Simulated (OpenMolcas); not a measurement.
# C7H10O2 (ethyl 2-pentynoate): a chain of runs

Aim: the energy (singlet C7H10O2, HF/ANO-RCC-MB), then the energy (singlet C7H10O2, CASSCF(8,8)/ANO-RCC-VDZ), then a single-point energy (singlet C7H10O2, CASPT2(8,8)/ANO-RCC-VDZ), then the energy (doublet [C7H10O2]+, CASPT2(7,8)/ANO-RCC-VDZ) of C7H10O2. 

The calculation is run with OpenMolcas 26.06.

### 1 The structure to begin with

The species is C7H10O2 (19 atoms), meant as a singlet with charge 0. SMILES: `CCC#CC(=O)OCC`. Geometry: relaxed at GFN2-xTB. This is one conformer, not always the lowest.

Some bond lengths: C1–C2 1.529 Å, C2–C3 1.444 Å, C3–C4 1.203 Å, C4–C5 1.438 Å, C5–O6 1.205 Å, C5–O7 1.340 Å, O7–C8 1.426 Å, C8–C9 1.522 Å, C1–H10 1.087 Å, C1–H11 1.087 Å, C1–H12 1.087 Å, C2–H13 1.094 Å, C2–H14 1.094 Å, C8–H15 1.095 Å, C8–H16 1.092 Å, C9–H17 1.087 Å. Some angles: C1–C2–C3 111.5°, C2–C3–C4 177.5°, C3–C4–C5 175.5°, C4–C5–O6 124.2°, C4–C5–O7 110.8°, O6–C5–O7 125.0°, C5–O7–C8 116.7°, O7–C8–C9 111.6°, C1–C2–H13 110.1°, C1–C2–H14 110.2°.

### 2 The energy at HF/ANO-RCC-MB (DKH2) (run 1)

The input, step1.input:

```
* C7H10O2 Hartree-Fock
>>> EXPORT MOLCAS_PRINT=2
&gateway
coord
19
angstrom
C        3.038300       0.171450      -2.195100
C        1.785050       0.978140      -2.537270
C        0.768220       0.833310      -1.522210
C       -0.044230       0.684250      -0.647320
C       -1.087410       0.565300       0.335670
O       -2.209850       0.976820       0.185170
O       -0.635110      -0.049400       1.437180
C       -1.572800      -0.239010       2.494690
C       -2.420980      -1.483650       2.274050
H        3.452840       0.499750      -1.245030
H        2.798810      -0.886310      -2.117520
H        3.790330       0.303450      -2.969240
H        2.033560       2.039880      -2.625530
H        1.371960       0.647330      -3.494390
H       -2.214060       0.646290       2.564940
H       -0.964970      -0.331290       3.397500
H       -1.784330      -2.357770       2.159690
H       -3.026650      -1.367280       1.378560
H       -3.078670      -1.631260       3.126170
basis
ANO-RCC-MB
group
NoSym
&seward
&scf
prorbitals
1 1
```

Run with:

```
export MOLCAS_MEM=1860
pymolcas step1.input > step1.log
```

The log of the run:

```text
--- Start Module: gateway ---
[...]
--- Stop Module: gateway /rc=_RC_ALL_IS_WELL_ ---
--- Start Module: seward ---
[...]
      Basis functions           55
--- Stop Module: seward /rc=_RC_ALL_IS_WELL_ ---
[...]
--- Start Module: scf ---
[...]
       Convergence after  13 Iterations
[...]
::    Total SCF energy                               -420.2822267246
[...]
      Total spin, S                                     0.0000000000
[...]
      Total electronic charge=   68.000000
      Total            charge=   -0.000000
[...]
      Dipole Moment (debye):
      Origin of the operator (angstrom)=   -0.2976    0.2419    0.0361
                   X=  1.9435E+00               Y= -7.7186E-01               Z=  2.3408E-02           Total=  2.0913E+00
      Quadrupole Moment (debye*angstrom):
[...]
--- Stop Module: scf /rc=_RC_ALL_IS_WELL_ ---
[...]
```

Run time: 14 s. Hardware: 1 thread of Arm Neoverse V1, shared host; peak memory 0.41 GiB.

### 3 A single-point energy at CASSCF(8,8)/ANO-RCC-VDZ (DKH2, RICD fitting) (run 2)

The input, step2.inp:

```
* C7H10O2 CASSCF

&GATEWAY
  Coord
  19
  angstrom
  C        3.038300       0.171450      -2.195100
  C        1.785050       0.978140      -2.537270
  C        0.768220       0.833310      -1.522210
  C       -0.044230       0.684250      -0.647320
  C       -1.087410       0.565300       0.335670
  O       -2.209850       0.976820       0.185170
  O       -0.635110      -0.049400       1.437180
  C       -1.572800      -0.239010       2.494690
  C       -2.420980      -1.483650       2.274050
  H        3.452840       0.499750      -1.245030
  H        2.798810      -0.886310      -2.117520
  H        3.790330       0.303450      -2.969240
  H        2.033560       2.039880      -2.625530
  H        1.371960       0.647330      -3.494390
  H       -2.214060       0.646290       2.564940
  H       -0.964970      -0.331290       3.397500
  H       -1.784330      -2.357770       2.159690
  H       -3.026650      -1.367280       1.378560
  H       -3.078670      -1.631260       3.126170
  Basis = ANO-RCC-MB
  Group = NoSym

&SEWARD

&RASSCF
  FileOrb = $CurrDir/step1.ScfOrb
  Spin = 1
  Nactel = 8 0 0
  Inactive = 30
  Ras2 = 8
  OrbListing = Nothing
>>> COPY $Project.RunFile RUNFIL1
>>> COPY $Project.RasOrb INPORB

&GATEWAY
  Coord
  19
  angstrom
  C        3.038300       0.171450      -2.195100
  C        1.785050       0.978140      -2.537270
  C        0.768220       0.833310      -1.522210
  C       -0.044230       0.684250      -0.647320
  C       -1.087410       0.565300       0.335670
  O       -2.209850       0.976820       0.185170
  O       -0.635110      -0.049400       1.437180
  C       -1.572800      -0.239010       2.494690
  C       -2.420980      -1.483650       2.274050
  H        3.452840       0.499750      -1.245030
  H        2.798810      -0.886310      -2.117520
  H        3.790330       0.303450      -2.969240
  H        2.033560       2.039880      -2.625530
  H        1.371960       0.647330      -3.494390
  H       -2.214060       0.646290       2.564940
  H       -0.964970      -0.331290       3.397500
  H       -1.784330      -2.357770       2.159690
  H       -3.026650      -1.367280       1.378560
  H       -3.078670      -1.631260       3.126170
  Basis = ANO-RCC-VDZ
  Group = NoSym
  RICD

&SEWARD
>>> COPY $Project.RunFile RUNFIL2

&EXPBAS

&RASSCF
  FileOrb = $Project.ExpOrb
  Spin = 1
  Nactel = 8 0 0
  Inactive = 30
  Ras2 = 8
  OrbListing = Nothing
```

Run with:

```
export MOLCAS_MEM=1860
pymolcas step2.inp > step2.log
```

The log of the run:

```text
--- Start Module: gateway ---
[...]
--- Stop Module: gateway /rc=_RC_ALL_IS_WELL_ ---
[...]
      Basis functions           55
[...]
      Number of active orbitals                  8
[...]
      Spin quantum number                      0.0
[...]
      Active orbitals                            8
[...]
      Number of CSFs                          1764
[...]
      Number of root(s) required                 1
[...]
 ###    WARNING: Large orbital rotation.                                     ###
 ###############################################################################
      Molecular orbital  38 of symmetry 1 MO space 2  weight is    0.314209
[...]
      Convergence after 25 iterations
[...]
      printout of CI-coefficients larger than  0.05 for root  1
      energy=    -420.422188
      conf/sym  11111111     Coeff  Weight
             1  22220000  -0.94297 0.88919
            18  22202000   0.14188 0.02013
            21  2220u0d0   0.05151 0.00265
            41  2u2du0d0  -0.11507 0.01324
            54  u22du00d   0.05824 0.00339
            60  22020200   0.13462 0.01812
[...]
      Natural orbitals and occupation numbers for root  1
      sym 1:   1.981281   1.941015   1.933381   1.911748   0.093352   0.066888   0.053501   0.018834
      ************************************************************************************************************************
      *                                                    Final results                                                     *
[...]
::    RASSCF root number  1 Total energy:   -420.42218755
[...]
      Basis functions          101
[...]
--- Start Module: expbas ---
[...]
--- Stop Module: expbas /rc=_RC_ALL_IS_WELL_ ---
--- Start Module: rasscf ---
[...]
      Convergence after 18 iterations
[...]
      Natural orbitals and occupation numbers for root  1
      sym 1:   1.978021   1.946290   1.936278   1.930120   0.076717   0.063990   0.046862   0.021721
      ************************************************************************************************************************
      *                                                    Final results                                                     *
[...]
::    RASSCF root number  1 Total energy:   -420.83532050
[...]
      Total electronic charge=   68.000000
      Total            charge=   -0.000000
[...]
      Dipole Moment (debye):
      Origin of the operator (angstrom)=   -0.2976    0.2419    0.0361
                   X=  1.5097E+00               Y= -7.4041E-01               Z=  1.1851E-01           Total=  1.6857E+00
      Quadrupole Moment (debye*angstrom):
[...]
--- Stop Module: rasscf /rc=_RC_ALL_IS_WELL_ ---
[...]
```

Wall time 26 s (1 thread of Arm Neoverse V1, shared host); peak memory 0.41 GiB.

Run 3 isn't shown in full; the table further down has it.

### 4 The doublet cation: a single-point energy at CASPT2(7,8)/ANO-RCC-VDZ (DKH2, RICD fitting, ipea shift 0.25 Eh, pt2 variant SS) (run 4)

The input, step4.input:

```
* C7H10O2 CASPT2

&gateway
 coord
 19
 angstrom
 C        3.038300       0.171450      -2.195100
 C        1.785050       0.978140      -2.537270
 C        0.768220       0.833310      -1.522210
 C       -0.044230       0.684250      -0.647320
 C       -1.087410       0.565300       0.335670
 O       -2.209850       0.976820       0.185170
 O       -0.635110      -0.049400       1.437180
 C       -1.572800      -0.239010       2.494690
 C       -2.420980      -1.483650       2.274050
 H        3.452840       0.499750      -1.245030
 H        2.798810      -0.886310      -2.117520
 H        3.790330       0.303450      -2.969240
 H        2.033560       2.039880      -2.625530
 H        1.371960       0.647330      -3.494390
 H       -2.214060       0.646290       2.564940
 H       -0.964970      -0.331290       3.397500
 H       -1.784330      -2.357770       2.159690
 H       -3.026650      -1.367280       1.378560
 H       -3.078670      -1.631260       3.126170
 basis
 ANO-RCC-VDZ
 group
 NoSym
 ricd

&seward

&rasscf
 fileorb
 $CurrDir/step2.RasOrb
 spin
 2
 nactel
 7 0 0
 inactive
 30
 ras2
 8
 orblisting
 Nothing

&caspt2
 imaginary
 0.2
```

Run with:

```
export MOLCAS_MEM=1860
pymolcas step4.input > step4.log
```

The log of the run:

```text
--- Start Module: gateway ---
[...]
--- Stop Module: gateway /rc=_RC_ALL_IS_WELL_ ---
[...]
      Basis functions          101
[...]
--- Start Module: rasscf ---
[...]
      Number of active orbitals                  8
[...]
      Spin quantum number                      0.5
[...]
      Active orbitals                            8
[...]
      Number of CSFs                          2352
[...]
      Number of root(s) required                 1
[...]
      Convergence after 56 iterations
[...]
      printout of CI-coefficients larger than  0.05 for root  1
      energy=    -420.463001
      conf/sym  11111111     Coeff  Weight
             2  22u20000   0.95592 0.91378
            69  22u02000  -0.12280 0.01508
            77  22u00020  -0.05484 0.00301
           139  2uduu0d0   0.06140 0.00377
           217  2uudd0u0  -0.06207 0.00385
           219  2uudu0d0  -0.09596 0.00921
[...]
      Natural orbitals and occupation numbers for root  1
      sym 1:   1.976975   1.941677   0.981569   1.922918   0.083271   0.018119   0.051335   0.024136
      ************************************************************************************************************************
      *                                                    Final results                                                     *
[...]
::    RASSCF root number  1 Total energy:   -420.46300103
[...]
      Total electronic charge=   67.000000
      Total            charge=    1.000000
[...]
      Dipole Moment (debye):
      Origin of the operator (angstrom)=   -0.2976    0.2419    0.0361
                   X=  4.7985E+00               Y=  1.1243E+00               Z= -4.7047E+00           Total=  6.8135E+00
      Center of Charge (angstrom)
[...]
--- Stop Module: rasscf /rc=_RC_ALL_IS_WELL_ ---
[...]
--- Start Module: caspt2 ---
[...]
      E2 (Variational):          -0.7050253998
      Total energy:            -421.1680264321
[...]
      Reference weight:           0.79541
[...]
::    CASPT2 Root  1     Total energy:   -421.16802643
[...]
--- Stop Module: caspt2 /rc=_RC_ALL_IS_WELL_ ---
[...]
```

Run time: 28 s. Hardware: 1 thread of Arm Neoverse V1, shared host; peak memory 0.083 GiB.

### 5 All runs side by side

```csv
run,level,integral approximation,active rule,partner,energy (Eh),dipole moment (D) of the reference,wall time
1,HF/ANO-RCC-MB (DKH2),none,–,base,-420.282227,2.09,14 s
2,"CASSCF(8,8)/ANO-RCC-VDZ (DKH2, RICD fitting)",RICD,frontier window,base,-420.835321,1.69,26 s
3,"CASPT2(8,8)/ANO-RCC-VDZ (DKH2, RICD fitting, ipea shift 0.25 Eh, pt2 variant SS)",RICD,frontier window,base,-421.548073,1.69,14 s
4,"CASPT2(7,8)/ANO-RCC-VDZ (DKH2, RICD fitting, ipea shift 0.25 Eh, pt2 variant SS)",RICD,frontier window,cation,-421.168026,–,28 s
```

### 6 Summary of results

| quantity | value |
| --- | --- |
| doublet cation: total energy | -421.16803 Eh |
| vertical ionisation energy (to the doublet cation) | 10.342 eV |

Removing an electron at fixed nuclei costs 10.34 eV (238 kcal/mol). In run 1 the basis is minimal, so the values are rough. All runs together took 81 s, the longest 28 s.
